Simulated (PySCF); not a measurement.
# One shape, several levels: CH4BrFGe (SMILES [CH3][GeH]([F])[Br])

Aim: a comparison of 6 runs (HF/STO-3G, HF/6-31G*, HF/def2-SVP, B3LYP/6-31G*, PBE0/def2-SVP, SVWN5/pcseg-2) of CH4BrFGe. Input form: a Python script.

Program for the calculation: PySCF 2.14.0.

## (1) The molecule

CH4BrFGe has 8 atoms, charge 0, and is taken as a singlet. SMILES: `[CH3][GeH]([F])[Br]`. The shape is that of a PBE0-D4/def2-TZVP optimisation.

Bond lengths: C1–Ge2 1.928 Å, Ge2–F3 1.736 Å, Ge2–Br4 2.297 Å, C1–H5 1.090 Å, C1–H6 1.090 Å, C1–H7 1.091 Å, Ge2–H8 1.532 Å. Some angles: C1–Ge2–F3 107.4°, C1–Ge2–Br4 110.2°, F3–Ge2–Br4 105.9°, C1–Ge2–H8 118.1°, F3–Ge2–H8 106.1°, Br4–Ge2–H8 108.3°, Ge2–C1–H5 109.9°, Ge2–C1–H6 109.1°, Ge2–C1–H7 109.5°, H5–C1–H6 109.3°.

## (2) Energy and forces at HF/STO-3G (run 1)

input.py

```python
import pyscf.grad
from pyscf import gto

system = gto.M(
    atom='''
C     -0.483770     1.942449     0.352623
Ge     0.661782    -1.413326    -0.484715
F      2.608011    -2.423763     1.956433
Br    -2.690970    -4.170815    -0.555579
H     -1.778421     2.625208    -1.097364
H     -1.459624     1.889159     2.165437
H      1.136292     3.210834     0.481880
H      2.180744    -1.767272    -2.924351
''',
    unit='bohr',
    verbose=4,
    max_memory=1860,
    basis='sto-3g',
)

calc0 = system.RHF()
calc0.conv_tol = 1e-10
calc0.kernel()
if not calc0.converged:
    calc0 = calc0.newton().run(calc0.mo_coeff, calc0.mo_occ)

energy = calc0.e_tot
print('Final energy', energy)
grad = calc0.Gradients().kernel()
calc0.analyze()
```

The run is started by

```bash
$ OMP_NUM_THREADS=1 python input.py
```

Output:

```text
PySCF version 2.14.0

[... 63 lines left out ...]
Final energy -4734.280533326372
[... 20 lines left out ...]
MO #1   energy= -484.427404000483  occ= 2
[... 6 lines left out ...]
MO #8   energy= -45.526569075523   occ= 2
[... 6 lines left out ...]
MO #15  energy= -6.84700165251795  occ= 2
[... 6 lines left out ...]
MO #22  energy= -2.20994333193065  occ= 2
[... 6 lines left out ...]
MO #29  energy= -0.731946857837365 occ= 2
[... 6 lines left out ...]
MO #36  energy= -0.547953573926769 occ= 2
[... 6 lines left out ...]
MO #43  energy= -0.308450180717796 occ= 2
[... 6 lines left out ...]
MO #50  energy= 0.724125748969341  occ= 0
[... 61 lines left out ...]
Dipole moment(X, Y, Z, Debye):  0.92361,  2.19412, -0.90505
```

It took 4.5 s on 1 thread of Intel Xeon at 2.70GHz, shared host; peak memory 0.12 GiB.

## (3) Energy and forces at HF/6-31G(d) (spherical functions) (run 2)

run.py

```python
# [CH3][GeH]([F])[Br]
from pyscf import gto

mol = gto.Mole()
mol.atom = [
    ('C', (-0.256000, 1.027900, 0.186600)),
    ('Ge', (0.350200, -0.747900, -0.256500)),
    ('F', (1.380100, -1.282600, 1.035300)),
    ('Br', (-1.424000, -2.207100, -0.294000)),
    ('H', (-0.941100, 1.389200, -0.580700)),
    ('H', (-0.772400, 0.999700, 1.145900)),
    ('H', (0.601300, 1.699100, 0.255000)),
    ('H', (1.154000, -0.935200, -1.547500)),
]
mol.charge = 0
mol.max_memory = 1860
mol.basis = '6-31g*'
mol.verbose = 3
mol.build()

mf = mol.RHF()
mf.conv_tol = 1e-10
mf.kernel()
if not mf.converged:
    mf = mf.newton().run(mf.mo_coeff, mf.mo_occ)

e_tot = mf.e_tot
print('Final energy', e_tot)
grad = mf.nuc_grad_method().kernel()
dip = mf.dip_moment()
pop, q = mf.mulliken_pop()
```

The run is started by

```bash
$ OMP_NUM_THREADS=1 python run.py
```

Output:

```text
converged SCF energy = -4786.90261259875
Final energy -4786.902612598747
[... 8 lines left out ...]
Dipole moment(X, Y, Z, Debye):  0.03220,  2.91156, -1.48469
[... 109 lines left out ...]
charge of    7H =     -0.01213
```

Run time: 33 s. Hardware: 1 thread of Intel Xeon at 2.70GHz, shared host; peak memory 0.21 GiB.

Runs 3 to 4 aren't shown in full; the table further down has their settings and results.

## (4) Energy and gradient at PBE0/def2-SVP (run 5)

run.py

```python
from pyscf import gto, dft

mol = gto.M(
    atom='''
C     -0.483770     1.942449     0.352623
Ge     0.661782    -1.413326    -0.484715
F      2.608011    -2.423763     1.956433
Br    -2.690970    -4.170815    -0.555579
H     -1.778421     2.625208    -1.097364
H     -1.459624     1.889159     2.165437
H      1.136292     3.210834     0.481880
H      2.180744    -1.767272    -2.924351
''',
    verbose=4,
    max_memory=1860,
    basis='def2-svp',
    unit='bohr',
)

calc0 = dft.RKS(mol, xc='pbe0')
calc0.conv_tol = 1e-10
calc0.grids.level = 5
calc0.kernel()
if not calc0.converged:
    calc0 = calc0.newton().run(calc0.mo_coeff, calc0.mo_occ)

e_tot = calc0.e_tot
print('Final energy', e_tot)
grad = calc0.nuc_grad_method().kernel()
calc0.analyze()
```

The run is started by

```bash
$ OMP_NUM_THREADS=1 python run.py
```

Output:

```text
PySCF version 2.14.0

[... 95 lines left out ...]
DFT Exchange-Correlation Energy =     -187.164207569169406
[... 15 lines left out ...]
MO #14  energy= -6.58155743301065  occ= 2
[... 13 lines left out ...]
MO #28  energy= -1.28844264513591  occ= 2
[... 13 lines left out ...]
MO #42  energy= -0.312874650235482 occ= 2
[... 13 lines left out ...]
MO #56  energy= 0.384686649456939  occ= 0
[... 13 lines left out ...]
MO #70  energy= 0.741975201667614  occ= 0
[... 13 lines left out ...]
MO #84  energy= 1.59278328774042   occ= 0
[... 13 lines left out ...]
MO #98  energy= 2.56142716819607   occ= 0
[... 13 lines left out ...]
MO #112 energy= 3.68876350534264   occ= 0
[... 123 lines left out ...]
Dipole moment(X, Y, Z, Debye): -0.17129,  2.59879, -1.24736
```

It took 46 s on 1 thread of Intel Xeon at 2.70GHz, shared host; peak memory 1.1 GiB.

## (5) Energy and gradient at SVWN5/pcseg-2 (run 6)

job.py

```python
import pyscf.grad
from pyscf import gto, dft

mol = gto.M(
    atom='''
C       -0.256000       1.027900       0.186600
Ge       0.350200      -0.747900      -0.256500
F        1.380100      -1.282600       1.035300
Br      -1.424000      -2.207100      -0.294000
H       -0.941100       1.389200      -0.580700
H       -0.772400       0.999700       1.145900
H        0.601300       1.699100       0.255000
H        1.154000      -0.935200      -1.547500
''',
    verbose=3,
    spin=0,
    charge=0,
    basis='pcseg-2',
    max_memory=1860,
)

mf = dft.RKS(mol)
mf.xc = 'svwn'
mf.grids.level = 5
mf.conv_tol = 1e-10
mf.kernel()
if not mf.converged:
    mf = mf.newton().run(mf.mo_coeff, mf.mo_occ)

etot = mf.e_tot
print('Final energy', etot)
grad = mf.Gradients().kernel()
dip = mf.dip_moment()
pop, q = mf.mulliken_pop()
```

The run is started by

```bash
$ OMP_NUM_THREADS=1 python job.py
```

Output:

```text
converged SCF energy = -4784.0723058167
Final energy -4784.072305816701
[... 8 lines left out ...]
Dipole moment(X, Y, Z, Debye): -0.20305,  2.59811, -1.27373
[... 211 lines left out ...]
charge of    7H =     -0.00387
```

It took 8.4 min on 1 thread of Intel Xeon at 2.70GHz, shared host; peak memory 0.79 GiB.

## (6) All runs side by side

```tsv
run	level	integration grid	energy (Eh)	dipole moment (D)	HOMO energy (eV)	LUMO energy (eV)	wall time
1	HF/STO-3G	–	-4734.280533	2.55	-8.39	8.66	4.5 s
2	HF/6-31G* (spherical functions)	–	-4786.902613	3.27	-11.33	3.43	33 s
3	HF/def2-SVP	–	-4786.823472	3.18	-11.35	3.81	17 s
4	B3LYP/6-31G* (spherical functions)	5	-4791.075676	3.00	-8.00	-0.36	53 s
5	PBE0/def2-SVP	5	-4790.218112	2.89	-8.30	0.04	46 s
6	SVWN5/pcseg-2	5	-4784.072306	2.90	-7.29	-1.56	8.4 min
```

## (7) Results

| quantity | value |
| --- | --- |
| run 6: total energy | -4784.07231 Eh |
| run 6: dipole moment | 2.90 D |
| run 6: HOMO energy | -7.29 eV |
| run 6: LUMO energy | -1.56 eV |
| run 6: HOMO–LUMO gap | 5.73 eV |
| run 6: largest force on an atom | 0.491 eV/Å |

What this shows: The dipole moment (its size) runs from 2.55 D (HF/STO-3G) to 3.27 D (HF/6-31G*). The HOMO–LUMO gap runs from 5.73 eV (SVWN5/pcseg-2) to 17.05 eV (HF/STO-3G). The two ends differ in method and basis. Totals of different functionals can't be ranked against each other. In run 1 the basis is minimal, so the values are rough. All runs together took 11 min, the longest 8.4 min.
